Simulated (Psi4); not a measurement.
# HF/def2-QZVP (density fitting, core potential, sweep point 5) run of SnH2O2 (SMILES [OH][Sn][OH])

Aim: the vertical ionisation energy of SnH2O2 at HF/def2-QZVP (density fitting, core potential, sweep point 5), from 2 runs. 

Program for the calculation: Psi4 1.11.

### 1 The system as given

SnH2O2: 5 atoms, total charge 0, spin state singlet. As SMILES, `[OH][Sn][OH]`. The coordinates come from a PBE0-D4/def2-TZVP relaxation. This is one conformer, not always the lowest.

Bond lengths: O1–Sn2 1.987 Å, Sn2–O3 1.966 Å, O1–H4 0.960 Å, O3–H5 0.964 Å. Angles: O1–Sn2–O3 91.9°, Sn2–O1–H4 116.9°, Sn2–O3–H5 111.9°.

### 2 A single-point energy at HF/def2-QZVP (density fitting, core potential, sweep point 5)

calc.dat reads:

```
memory 1600 mb

molecule molecule1 {
  0 1
  O     -0.984300     0.177800    -0.613800
  Sn    -0.153700    -0.943900     0.800900
  O      1.561800     0.002900     0.636100
  H     -1.901200    -0.005600    -0.831400
  H      1.527200     0.695100    -0.033300
  symmetry c1
}

set globals {
  basis def2-QZVP
  puream true
  scf_type df
}

energy_value, wavefunction = energy("scf", return_wfn=True)
```

On the command line:

```bash
$ psi4 -n 1 calc.dat calc.out
```

calc.out, cut to the lines that bear on the results:

```text
[...]
    !!!  WARNING: ECP capability is in beta. Please check occupations closely.  !!!
[...]
  Running in c1 symmetry.
[...]
  Nuclear repulsion =  127.037901285481269
[...]
  Multiplicity = 1
[...]
  Nalpha       = 20
  Nbeta        = 20
[...]
    Number of basis functions: 256
[...]
   @DF-RHF iter   1:  -364.06380462213076   -2.02677e+00   3.49377e-03 DIIS/ADIIS
[...]
   @DF-RHF iter   8:  -364.37628517209004   -2.67323e-07   9.93875e-07 DIIS
[...]
    Orbital Energies [Eh]
    ---------------------
    Doubly Occupied:
       1A    -20.533734     2A    -20.527292     3A     -5.870547
       4A     -4.063756     5A     -4.057141     6A     -4.053793
       7A     -1.359990     8A     -1.349188     9A     -1.329002
      10A     -1.324690    11A     -1.317834    12A     -1.276389
      13A     -1.240351    14A     -0.678965    15A     -0.637982
      16A     -0.544517    17A     -0.492649    18A     -0.492629
      19A     -0.467360    20A     -0.368136
[...]
  @DF-RHF Final Energy:  -364.37628517209004
   => Energetics <=
    Nuclear Repulsion Energy =            127.0379012854812686
    One-Electron Energy =                -838.8562313632562564
    Two-Electron Energy =                 347.4420449056850089
    Total Energy =                       -364.3762851720900358
[...]
 Multipole Moments:
 ------------------------------------------------------------------------------------
     Multipole            Electronic (a.u.)      Nuclear  (a.u.)        Total (a.u.)
 ------------------------------------------------------------------------------------
 L = 1.  Multiply by 2.5417464519 to convert [e a0] to [Debye]
 Dipole X            :         -7.2530861            6.3334203           -0.9196658
 Dipole Y            :        -19.1712898           18.6165279           -0.5547619
 Dipole Z            :         15.0435047          -14.9107793            0.1327255
 Magnitude           :                                                    1.0822024
[...]
```

Wall time 6.6 s (1 thread of Intel Xeon at 2.60GHz (Ice Lake), shared host); peak memory 0.47 GiB.

### 3 The doublet cation, same level

input.in reads:

```
memory 1.6 GB

molecule {
  1 2
  O     -0.984300     0.177800    -0.613800
  Sn    -0.153700    -0.943900     0.800900
  O      1.561800     0.002900     0.636100
  H     -1.901200    -0.005600    -0.831400
  H      1.527200     0.695100    -0.033300
  symmetry c1
}

set {
  basis def2-QZVP
  reference uhf
  puream true
  scf_type df
  maxiter 100
}

energy("hf")
```

On the command line:

```bash
$ psi4 -n 1 input.in input.out
```

input.out, cut to the lines that bear on the results:

```text
[...]
    !!!  WARNING: ECP capability is in beta. Please check occupations closely.  !!!
[...]
  Running in c1 symmetry.
[...]
  Nuclear repulsion =  127.037901285481269
[...]
  Multiplicity = 2
[...]
  Nalpha       = 20
  Nbeta        = 19
[...]
    Number of basis functions: 256
[...]
   @DF-UHF iter   1:  -363.76392878193320   -1.72689e+00   3.21417e-03 ADIIS/DIIS
[...]
   @DF-UHF iter  18:  -364.04532761784219   -2.11620e-07   4.66171e-07 DIIS
[...]
   @S^2 Observed:                8.392540029E-01
[...]
    Orbital Energies [Eh]
    ---------------------
    Alpha Occupied:
       1A    -20.868489     2A    -20.748218     3A     -6.150479
       4A     -4.342386     5A     -4.338884     6A     -4.331637
       7A     -1.664573     8A     -1.618386     9A     -1.608040
      10A     -1.602129    11A     -1.597850    12A     -1.580093
      13A     -1.479484    14A     -0.973691    15A     -0.898908
      16A     -0.858957    17A     -0.805382    18A     -0.737301
      19A     -0.686561    20A     -0.653473
    Alpha Virtual:
      21A     -0.202572    22A     -0.141204    23A     -0.097502
      24A     -0.057508    25A     -0.029673    26A     -0.022604
[...]
  @DF-UHF Final Energy:  -364.04532761784219
   => Energetics <=
    Nuclear Repulsion Energy =            127.0379012854812686
    One-Electron Energy =                -828.2119764099611530
    Two-Electron Energy =                 337.1287475066377510
    Total Energy =                       -364.0453276178421902
  UHF NO Occupations:
  HONO-2 :   18  A 1.9991695
  HONO-1 :   19  A 1.9571924
  HONO-0 :   20  A 1.0000000
  LUNO+0 :   21  A 0.0428076
  LUNO+1 :   22  A 0.0008305
[...]
 Multipole Moments:
 ------------------------------------------------------------------------------------
     Multipole            Electronic (a.u.)      Nuclear  (a.u.)        Total (a.u.)
 ------------------------------------------------------------------------------------
 L = 1.  Multiply by 2.5417464519 to convert [e a0] to [Debye]
 Dipole X            :         -7.7870823            6.3334203           -1.4536620
 Dipole Y            :        -19.0614614           18.6165279           -0.4449335
 Dipole Z            :         14.7121373          -14.9107793           -0.1986420
 Magnitude           :                                                    1.5331529
[...]
```

Wall time 9 s (1 thread of Intel Xeon at 2.60GHz (Ice Lake), shared host); peak memory 0.47 GiB.

### 4 Summary of results

Level: HF/def2-QZVP (density fitting, core potential, sweep point 5).

| quantity | value |
| --- | --- |
| singlet SnH2O2: total energy | -364.37629 Eh |
| singlet SnH2O2: dipole moment | 2.75 D |
| singlet SnH2O2: HOMO energy | -10.02 eV |
| singlet SnH2O2: LUMO energy | 0.48 eV |
| singlet SnH2O2: HOMO–LUMO gap | 10.50 eV |
| doublet cation: total energy | -364.04533 Eh |
| doublet cation: HOMO energy (highest over α and β) | -17.61 eV |
| doublet cation: LUMO energy (lowest over α and β) | -7.73 eV |
| doublet cation: ⟨S²⟩ | 0.839 |
| vertical ionisation energy (to the doublet cation) | 9.006 eV |

**Reading.** Removing an electron at fixed nuclei costs 9.01 eV (208 kcal/mol). −ε(HOMO) before ionisation, 10.02 eV, is 1.01 eV above this ionisation energy.
